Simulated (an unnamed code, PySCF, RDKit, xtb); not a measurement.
**WN2H4S2: which of the isomers drawn lies lowest?**

A sample of isomers of WN2H4S2 is drawn. Aim: find which of them has the lowest free energy at 298.15 K, then its properties. The sample is small against all isomers, and the most stable one of this formula need not be in it. One structure proposed beforehand is put among the starts (marked given), to see whether the search confirms or beats it.

Plan: many cheap relaxations first (GFN2-xTB), then density-functional screening, relaxation at PBE0-D4/def2-SVP, vibrations (at GFN2-xTB) and a final energy. The numbers are computed, not measured.

1 further run of the same task is left out (set aside as unsound or not needed).

### 1 Possible bonding patterns

Isomers were drawn by moving bonds and hydrogen atoms under normal valences; this is a sample, not all of them. O–O, O–halogen and N–halogen bonds and N–N–N chains are not drawn. That gives 1 candidate.

| label | SMILES | spin |
| --- | --- | --- |
| c933 | [NH2][W]([NH2])(=[S])=[S] | singlet |

Candidates are built by distance geometry, with a force field where one applies, in up to four conformers (letters a to d). 6 more come from a given structure, shaken or with two atoms exchanged.

### 2 First filter: tight binding

All 10 starts are relaxed the same way. One of them, c616 (given structure with two atoms exchanged), in full:

Input file start.xyz:

```xyz
9
c616
N     -1.135060     1.310360    -0.147190
N      0.768150    -1.141290     1.064480
S     -0.646800    -1.470500    -1.957960
S      0.195640    -0.090420    -0.490860
W      1.964150     0.861090    -1.344480
H     -2.153720     1.208730    -0.218120
H     -0.932240     2.295470     0.057550
H      0.361200    -2.030690     1.374930
H      1.578680    -0.942730     1.661650
```

Command:

```sh
$ xtb start.xyz --gfn 2 --opt --uhf 2
```

Standard output, shortened:

```text
* xtb version 6.7.1
[...]
          :  # basis functions                  42          :
[...]
          :  # electrons                        32          :
[...]
          :  Hamiltonian                  GFN2-xTB          :
[...]
          :  net charge                          0          :
          :  unpaired electrons                  2          :
[...]
   *** convergence criteria satisfied after 220 iterations ***
[...]
   *** GEOMETRY OPTIMIZATION CONVERGED AFTER 36 ITERATIONS ***
[...]
   *** convergence criteria satisfied after 3 iterations ***
[...]
         ::                     SUMMARY                     ::
         :::::::::::::::::::::::::::::::::::::::::::::::::::::
         :: total energy             -16.699268670755 Eh    ::
         :: gradient norm              0.000607841928 Eh/a0 ::
         :: HOMO-LUMO gap              0.649507131354 eV    ::
         ::.................................................::
         :: SCC energy               -16.811500755579 Eh    ::
         :: -> isotropic ES           -0.060088283746 Eh    ::
         :: -> anisotropic ES         -0.005118546226 Eh    ::
         :: -> anisotropic XC          0.015612490875 Eh    ::
         :: -> dispersion             -0.008918120402 Eh    ::
         :: repulsion energy           0.112232084824 Eh    ::
         :: add. restraining           0.000000000000 Eh    ::
         :: total charge              -0.000000000291 e     ::
         :::::::::::::::::::::::::::::::::::::::::::::::::::::
[...]
        17        1.0002           -0.3586453              -9.7592 (HOMO)
        18        0.0000           -0.3347763              -9.1097 (LUMO)
[...]
     #   Z          covCN         q      C6AA      α(0)
     1   7          2.635    -0.334    28.587     7.941
     2   7          2.635    -0.334    28.606     7.943
     3  16          1.866    -0.113   145.797    20.323
     4  16          3.759     0.659   117.047    18.209
     5  74          1.833    -0.759   704.054    58.522
     6   1          0.861     0.212     1.049     1.604
     7   1          0.864     0.230     0.966     1.540
     8   1          0.861     0.211     1.049     1.605
     9   1          0.864     0.229     0.967     1.540
[...]
     #   Z sym  total        # sym  WBO       # sym  WBO       # sym  WBO
 ---------------------------------------------------------------------------
     1   7      3.202 --     4      1.105     6      0.927     7      0.919
                             5      0.109
     2   7      3.199 --     4      1.104     8      0.927     9      0.919
                             5      0.109
     3  16      2.371 --     5      1.103     4      1.066
     4  16      4.354 --     1      1.105     2      1.104     3      1.066
                             5      1.034
     5  74      2.392 --     3      1.103     4      1.034     1      0.109
                             2      0.109
     6   1      0.955 --     1      0.927
     7   1      0.947 --     1      0.919
     8   1      0.955 --     2      0.927
     9   1      0.947 --     2      0.919
[...]
molecular dipole:
                 x           y           z       tot (Debye)
 q only:       -2.812      -0.794       2.800
   full:       -2.026      -0.416       2.341       7.939
molecular quadrupole (traceless):
[...]
          | TOTAL ENERGY              -16.699268670755 Eh   |
          | GRADIENT NORM               0.000607841928 Eh/α |
          | HOMO-LUMO GAP               0.649507131354 eV   |
           -------------------------------------------------
[...]
```

### 3 What the search left

10 of the 10 relaxations converged; 4 ended on a minimum already found. 6 distinct structures remain:

| label | start | SMILES after | spin | energy (kcal/mol) |
| --- | --- | --- | --- | --- |
| c933d | drawn | [NH2][W]([NH2])(=[S])=[S] | singlet | 0.0 |
| c012 | altered | [NH2]1[N]23[S][WH2]12[S]3 ‡ | singlet | 32.3 |
| c071 | altered | [NH2][N]12[S][WH2]1[S]2 ‡ | singlet | 37.2 |
| c651 | altered | [NH2][W]([NH2])(=[S])=[S] | triplet | 43.1 |
| c234 | altered | [N][W]([NH2])([S])[SH2] ‡ | singlet | 93.0 |
| c616 | altered | [NH2][S]1([NH2])[S][W]1 ‡ | triplet | 124.4 |

‡ marks the bonded skeleton alone, with all bonds drawn single: no Lewis structure was assigned that passes a check against the bond lengths.

GFN2-xTB has no spin polarisation, so it can't rank spin states and is rough for open shells.

### 4 Single points on the low minima

A choice of the minima (the low ones first, few conformers of a pattern, up to a cap) and the lowest that fell apart get a single point at r2SCAN-D4/def2-SVP on the tight-binding geometry. The lowest singlets are also tried as triplets at the same geometry (label ending in t). The first, c933d:

Input file input.yaml:

```yaml
crystal:
  periodic: [false, false, false]
  atoms:
    - {symbol: N, position_ang: [1.260122, 0.805883, -0.427488]}
    - {symbol: "N", position_ang: [0.033346, -1.696658, -2.255033]}
    - {symbol: S, position_ang: [-2.037446, 0.628119, -1.010253]}
    - {symbol: S, position_ang: [-0.363283, -1.713317, 1.076167]}
    - {symbol: W, position_ang: [-0.184019, -0.489602, -0.723092]}
    - {symbol: H, position_ang: [1.294786, 1.764117, -0.793616]}
    - {symbol: H, position_ang: [2.071864, 0.676111, 0.186545]}
    - {symbol: H, position_ang: [-0.330482, -1.537899, -3.201174]}
    - {symbol: H, position_ang: [0.454702, -2.631937, -2.234852]}
basis:
  gaussian: {orbitals: def2-SVP}
output: {orbitals: {seedname: orbitals}}
hamiltonian: {xc: r2scan, dispersion: d4}
scf: {lower_state_search: "off"}
```

Command:

```sh
$ dft run input.yaml --threads 2 --pin off --max-ram 5220MiB --events-out events.jsonl --progress --plain --runs-dir runs
```

Standard output, shortened:

```text
Warning: RAYON_NUM_THREADS=2 ignored (pool sized by the plan → 2); use --threads N
Functional definition: r2SCAN
  name "r2SCAN"
[...]
1293 factors; their error is unknown
[...]
mean field -26535.33424102 eV, -975.1555470619 hartree, gradient 4.0e-6 eV, S^2 0.000000; 0 other end points of the search recorded, 0 dependent functions left out
reference -26535.33426328 eV, -975.1555478801 hartree; 32, 32 occupied and 84, 84 virtual orbitals, 1293 factors
Total energy: -26535.40435507 eV, -975.1581237057 hartree
Checks for a lower state left out: stability, starts, cluster_reference, orbital_swaps, neighbouring_geometries, increment
```

Run time: 3 s. Hardware: 2 threads of Arm Neoverse V2, shared host; peak memory 0.15 GiB.

Relative energies in kcal/mol, each column from its lowest structure that stays in one piece:

| label | SMILES | spin | GFN2-xTB | r2SCAN-D4/def2-SVP |
| --- | --- | --- | --- | --- |
| c933d | [NH2][W]([NH2])(=[S])=[S] | singlet | 0.0 | 0.0 |
| c651 | [NH2][W]([NH2])(=[S])=[S] | triplet | 43.1 | 49.1 |
| c012t | [NH2]1[N]23[S][WH2]12[S]3 ‡ | triplet | – | 197.7 |
| c071t | [NH2][N]12[S][WH2]1[S]2 ‡ | triplet | – | 200.4 |
| c012 | [NH2]1[N]23[S][WH2]12[S]3 ‡ | singlet | 32.3 | 200.5 |
| c071 | [NH2][N]12[S][WH2]1[S]2 ‡ | singlet | 37.2 | 220.8 |

‡ marks the bonded skeleton alone, with all bonds drawn single: no Lewis structure was assigned that passes a check against the bond lengths.

### 5 Third filter: density-functional geometries

3 candidates are relaxed at PBE0-D4/def2-SVP (chosen among the lowest in one piece, with other spins of them). The first, c933d:

Input file input.yaml:

```yaml
crystal:
  periodic: [false, false, false]
  atoms:
    - {symbol: "N", position_ang: [1.260122, 0.805883, -0.427488]}
    - {symbol: N, position_ang: [0.033346, -1.696658, -2.255033]}
    - {symbol: S, position_ang: [-2.037446, 0.628119, -1.010253]}
    - {symbol: S, position_ang: [-0.363283, -1.713317, 1.076167]}
    - {symbol: W, position_ang: [-0.184019, -0.489602, -0.723092]}
    - {symbol: H, position_ang: [1.294786, 1.764117, -0.793616]}
    - {symbol: H, position_ang: [2.071864, 0.676111, 0.186545]}
    - {symbol: H, position_ang: [-0.330482, -1.537899, -3.201174]}
    - {symbol: H, position_ang: [0.454702, -2.631937, -2.234852]}
basis:
  gaussian:
    orbitals: def2-SVP
magnetization:
  spin_polarized: false
hamiltonian:
  xc: {name: PBE0}
  dispersion: d4
scf:
  lower_state_search: "off"
relax:
  f_tol: 0.006
```

Command:

```sh
$ dft run input.yaml --threads 2 --pin off --max-ram 5220MiB --events-out events.jsonl --progress --plain --runs-dir runs
```

Standard output, shortened:

```text
Warning: RAYON_NUM_THREADS=2 ignored (pool sized by the plan → 2); use --threads N
[...]
Functional definition: PBE0
  name "PBE0"
[...]
1230 factors; integrals over basis functions are off by at most 3.3e-4 eV
[...]
mean field -26525.62914113 eV, -974.7988912193 hartree, gradient 4.7e-6 eV, S^2 0.000000; 0 other end points of the search recorded, 0 dependent functions left out
[...]
reference -26525.62919083 eV, -974.7988930456 hartree; 32, 32 occupied and 84, 84 virtual orbitals, 1230 factors
relax step   1: F+E_penalty+E_count = -26525.88753701 eV  Δ(F+E_penalty+E_count) = +0.000e0 eV  max|allowed force component| = 1.367e0 eV/Å  Δτ_max = 0.0000 Å  (18 SCF iters, accepted)
[...]
relax step   5: F+E_penalty+E_count = -26526.05381377 eV  Δ(F+E_penalty+E_count) = -2.208e-3 eV  max|allowed force component| = 2.400e-2 eV/Å  Δτ_max = 0.0062 Å  (22 SCF iters, accepted)
[...]
Atom 0 at     1.215684     0.751235    -0.454696 Å, force     0.001806     0.001906     0.000693 eV/Å
Atom 1 at     0.042068    -1.642810    -2.202460 Å, force    -0.000004    -0.001833    -0.002003 eV/Å
Atom 2 at    -2.021844     0.641251    -1.037714 Å, force    -0.004046    -0.000959     0.004079 eV/Å
Atom 3 at    -0.331003    -1.723874     1.066793 Å, force    -0.005067     0.000381     0.002831 eV/Å
Atom 4 at    -0.246584    -0.492121    -0.677244 Å, force     0.003419     0.000325    -0.002743 eV/Å
Atom 5 at     1.250350     1.673682    -0.879063 Å, force     0.000035    -0.000103    -0.001982 eV/Å
Atom 6 at     2.042065     0.566130     0.106577 Å, force     0.001072    -0.001502    -0.000695 eV/Å
Atom 7 at    -0.271618    -1.430596    -3.145202 Å, force     0.000909     0.001619    -0.000731 eV/Å
Atom 8 at     0.520472    -2.538079    -2.159787 Å, force     0.001876     0.000166     0.000551 eV/Å
Dipole moment:     0.747765     0.039573    -0.556336 e Å
Checks for a lower state left out: stability, starts, cluster_reference, orbital_swaps, neighbouring_geometries, increment
```

Run time: 17 s. Hardware: 2 threads of Arm Neoverse V2, shared host; peak memory 0.25 GiB.

Energy change by step (eV): 0.0000, -0.0872, -0.1505, -0.1641, -0.1663, -0.1663.

After the run. Bond lengths: N1–W5 1.932 Å, N2–W5 1.932 Å, S3–W5 2.137 Å, S4–W5 2.137 Å, N1–H6 1.016 Å, N1–H7 1.016 Å, N2–H8 1.016 Å, N2–H9 1.016 Å. Some angles: N1–W5–N2 111.2°, N1–W5–S3 107.9°, N1–W5–S4 107.9°, N2–W5–S3 107.9°, N2–W5–S4 107.9°, S3–W5–S4 114.2°, W5–N1–H6 124.2°, W5–N1–H7 124.2°, W5–N2–H8 124.2°, W5–N2–H9 124.2°.

### 6 The relaxed candidates

| label | spin | r2SCAN-D4/def2-SVP (kcal/mol) | PBE0-D4/def2-SVP, relaxed (kcal/mol) | time | note |
| --- | --- | --- | --- | --- | --- |
| c933d | singlet | 0.0 | 0.0 | 17 s |  |
| c651 | triplet | 49.1 | 45.9 | 58 s |  |
| c012t | triplet | 197.7 | 171.3 | 82 s | rearranged to [NH2][N]12[S][WH2]1[S]2 ‡ |

‡ marks the bonded skeleton alone, with all bonds drawn single: no Lewis structure was assigned that passes a check against the bond lengths.

c933d: Bond lengths: N1–W5 1.932 Å, N2–W5 1.932 Å, S3–W5 2.137 Å, S4–W5 2.137 Å, N1–H6 1.016 Å, N1–H7 1.016 Å, N2–H8 1.016 Å, N2–H9 1.016 Å. Some angles: N1–W5–N2 111.2°, N1–W5–S3 107.9°, N1–W5–S4 107.9°, N2–W5–S3 107.9°, N2–W5–S4 107.9°, S3–W5–S4 114.2°, W5–N1–H6 124.2°, W5–N1–H7 124.2°, W5–N2–H8 124.2°, W5–N2–H9 124.2°.

c651: Bond lengths: N1–W5 1.931 Å, N2–W5 1.931 Å, S3–W5 2.220 Å, S4–W5 2.220 Å, N1–H6 1.020 Å, N1–H7 1.019 Å, N2–H8 1.019 Å, N2–H9 1.020 Å. Some angles: N1–W5–N2 104.5°, N1–W5–S3 112.4°, N1–W5–S4 116.4°, N2–W5–S3 116.4°, N2–W5–S4 112.4°, S3–W5–S4 95.1°, W5–N1–H6 124.2°, W5–N1–H7 124.2°, W5–N2–H8 124.2°, W5–N2–H9 124.2°.

c012t: Bond lengths: N1–N2 1.438 Å, N1–S3 1.758 Å, N1–S4 1.759 Å, N1–W5 2.276 Å, S3–W5 2.343 Å, S4–W5 2.343 Å, W5–H6 1.742 Å, W5–H7 1.687 Å, N2–H8 1.023 Å, N2–H9 1.023 Å. Some angles: N2–N1–S3 110.3°, N2–N1–S4 110.3°, N2–N1–W5 86.8°, S3–N1–S4 119.2°, S3–N1–W5 69.7°, S4–N1–W5 69.6°, N1–S3–W5 65.6°, N1–S4–W5 65.6°, N1–W5–S3 44.7°, N1–W5–S4 44.7°.

### 7 Harmonic analysis of the finalists

The lowest few in one piece go on as finalists. In this search the thermal terms come from GFN2-xTB at its own nearest minimum. The first, c933d:

Input file start.xyz:

```xyz
9
c933d
N      1.215684     0.751235    -0.454696
N      0.042068    -1.642810    -2.202460
S     -2.021844     0.641251    -1.037714
S     -0.331003    -1.723874     1.066793
W     -0.246584    -0.492121    -0.677244
H      1.250350     1.673682    -0.879063
H      2.042065     0.566130     0.106577
H     -0.271618    -1.430596    -3.145202
H      0.520472    -2.538079    -2.159787
```

Command:

```sh
$ xtb start.xyz --gfn 2 --ohess tight
```

Standard output, shortened:

```text
* xtb version 6.7.1
[...]
          :  # basis functions                  42          :
[...]
          :  # electrons                        32          :
[...]
          :  Hamiltonian                  GFN2-xTB          :
[...]
          :  net charge                          0          :
          :  unpaired electrons                  0          :
[...]
   *** convergence criteria satisfied after 24 iterations ***
[...]
   *** GEOMETRY OPTIMIZATION CONVERGED AFTER 10 ITERATIONS ***
[...]
   *** convergence criteria satisfied after 4 iterations ***
[...]
         ::                     SUMMARY                     ::
         :::::::::::::::::::::::::::::::::::::::::::::::::::::
         :: total energy             -16.897489760377 Eh    ::
         :: gradient norm              0.000080930602 Eh/a0 ::
         :: HOMO-LUMO gap              1.893082187832 eV    ::
         ::.................................................::
         :: SCC energy               -17.013540607909 Eh    ::
         :: -> isotropic ES            0.014559511517 Eh    ::
         :: -> anisotropic ES          0.001760694946 Eh    ::
         :: -> anisotropic XC          0.004036185262 Eh    ::
         :: -> dispersion             -0.008114045373 Eh    ::
         :: repulsion energy           0.116050847532 Eh    ::
         :: add. restraining           0.000000000000 Eh    ::
         :: total charge               0.000000000000 e     ::
         :::::::::::::::::::::::::::::::::::::::::::::::::::::
[...]
        16        2.0000           -0.3757113             -10.2236 (HOMO)
        17                         -0.3061415              -8.3305 (LUMO)
[...]
molecular dipole:
                 x           y           z       tot (Debye)
 q only:        1.573       0.083      -1.170
   full:        2.252       0.119      -1.676       7.141
molecular quadrupole (traceless):
[...]
          | TOTAL ENERGY              -16.897489761472 Eh   |
          | TOTAL ENTHALPY            -16.839295491986 Eh   |
          | TOTAL FREE ENERGY         -16.883088714635 Eh   |
          | GRADIENT NORM               0.000080567441 Eh/α |
[...]
```

### 8 Thermal terms of the finalists

As xtb prints them, at 298.15 K, with its own treatment of low modes:

| label | SMILES | spin | lowest mode (cm⁻¹) | zero-point (kcal/mol) | G − E (kcal/mol) |
| --- | --- | --- | --- | --- | --- |
| c933d | [NH2][W]([NH2])(=[S])=[S] | singlet | 133 | 30.4 | 9.0 |
| c651 | [NH2][W]([NH2])(=[S])=[S] | triplet | 89 | 30.1 | 8.1 |
| c012t | [NH2][N]12[S][WH2]1[S]2 ‡ | triplet | 123 | 29.3 | 8.3 |

‡ marks the bonded skeleton alone, with all bonds drawn single: no Lewis structure was assigned that passes a check against the bond lengths.

### 9 The final energy

Each finalist gets a single point at CCSD(T)/def2-SVP.

c933d, CCSD(T)/def2-SVP:

Input file input.yaml:

```yaml
crystal:
  periodic: [false, false, false]
  atoms:
    - {symbol: "N", position_ang: [1.215684, 0.751235, -0.454696]}
    - {symbol: "N", position_ang: [0.042068, -1.642810, -2.202460]}
    - {symbol: S, position_ang: [-2.021844, 0.641251, -1.037714]}
    - {symbol: S, position_ang: [-0.331003, -1.723874, 1.066793]}
    - {symbol: W, position_ang: [-0.246584, -0.492121, -0.677244]}
    - {symbol: H, position_ang: [1.250350, 1.673682, -0.879063]}
    - {symbol: H, position_ang: [2.042065, 0.566130, 0.106577]}
    - {symbol: H, position_ang: [-0.271618, -1.430596, -3.145202]}
    - {symbol: H, position_ang: [0.520472, -2.538079, -2.159787]}
basis:
  gaussian: {orbitals: def2-SVP}
correlation: {method: ccsd_t, frozen_orbitals: {"N": 1, W: 0, H: 0, S: 5}}
```

Command:

```sh
$ dft run input.yaml --threads 2 --pin off --max-ram 5220MiB --events-out events.jsonl --progress --plain --runs-dir runs
```

Standard output, shortened:

```text
Warning: RAYON_NUM_THREADS=2 ignored (pool sized by the plan → 2); use --threads N
Functional definition: HF
  name "HF"
[...]
1129 factors; integrals over basis functions are off by at most 1.1e-3 eV
[...]
mean field -26461.66081938 eV, -972.4480987543 hartree, gradient 2.5e-6 eV, S^2 0.000000; 0 other end points of the search recorded, 0 dependent functions left out
12 core orbitals not correlated: weight in the atoms' cores, before any rotation towards them, 1.000 or more for the frozen orbitals, at most 0.000 for the correlated occupied ones
reference -26461.66081938 eV, -972.4480987543 hartree; 20, 20 occupied and 84, 84 virtual orbitals, 1129 factors
second order -27.27107432 eV of doubles, -0.00000000 eV of singles
cycle   1  -24.87309451 eV  change     2.4e0 eV  update   2.8e-1
[...]
cycle  12  -26.55712202 eV  change    1.1e-5 eV  update   1.1e-5
perturbative correction -1.44202547 eV, -0.0529934586 hartree
Total energy: -26489.65996687 eV, -973.4770484460 hartree
```

Run time: 19 s. Hardware: 2 threads of Arm Neoverse V2, shared host; peak memory 0.66 GiB.

### 10 c933d at MP2/def2-TZVPP

input.yaml: that of step 9 with these lines changed.

```diff
@@ -3,3 +3,3 @@
   atoms:
-    - {symbol: "N", position_ang: [1.215684, 0.751235, -0.454696]}
+    - {symbol: N, position_ang: [1.215684, 0.751235, -0.454696]}
     - {symbol: "N", position_ang: [0.042068, -1.642810, -2.202460]}
@@ -13,3 +13,4 @@
 basis:
-  gaussian: {orbitals: def2-SVP}
-correlation: {method: ccsd_t, frozen_orbitals: {"N": 1, W: 0, H: 0, S: 5}}
+  gaussian: {orbitals: def2-TZVPP}
+magnetization: {spin_polarized: false}
+correlation: {method: mp2, frozen_orbitals: {"N": 1, W: 0, H: 0, S: 5}}
```

Command:

```sh
$ dft run input.yaml --threads 2 --pin off --max-ram 5220MiB --events-out events.jsonl --progress --plain --runs-dir runs
```

Standard output:

```text
Warning: RAYON_NUM_THREADS=2 ignored (pool sized by the plan → 2); use --threads N
[... 2 set-up lines as earlier in the session ...]
  exchange = exact_x
  correlation = 0
1557 factors; integrals over basis functions are off by at most 1.0e-3 eV
mean field evaluation 1: about -26466.5814 eV, gradient 5.7e1 eV
mean field evaluation 2: about -26466.9154 eV, gradient 5.7e1 eV
mean field evaluation 4: about -26473.2765 eV, gradient 1.3e1 eV
mean field evaluation 8: about -26473.6951 eV, gradient 1.1e0 eV
mean field evaluation 16: about -26473.6991 eV, gradient 9.1e-6 eV
mean field -26473.69906810 eV, -972.8904962351 hartree, gradient 9.1e-6 eV, S^2 0.000000; 0 other end points of the search recorded, 0 dependent functions left out
12 core orbitals not correlated: weight in the atoms' cores, before any rotation towards them, 1.000 or more for the frozen orbitals, at most 0.000 for the correlated occupied ones
reference -26473.69906810 eV, -972.8904962351 hartree; 20, 20 occupied and 226, 226 virtual orbitals, 1557 factors
second order -35.50356782 eV of doubles, -0.00000000 eV of singles
Total energy: -26509.20263593 eV, -974.1952282874 hartree
```

It took 7.2 s on 2 threads of Arm Neoverse V2, shared host; peak memory 0.67 GiB.

(Continued in part 2 of 2.)
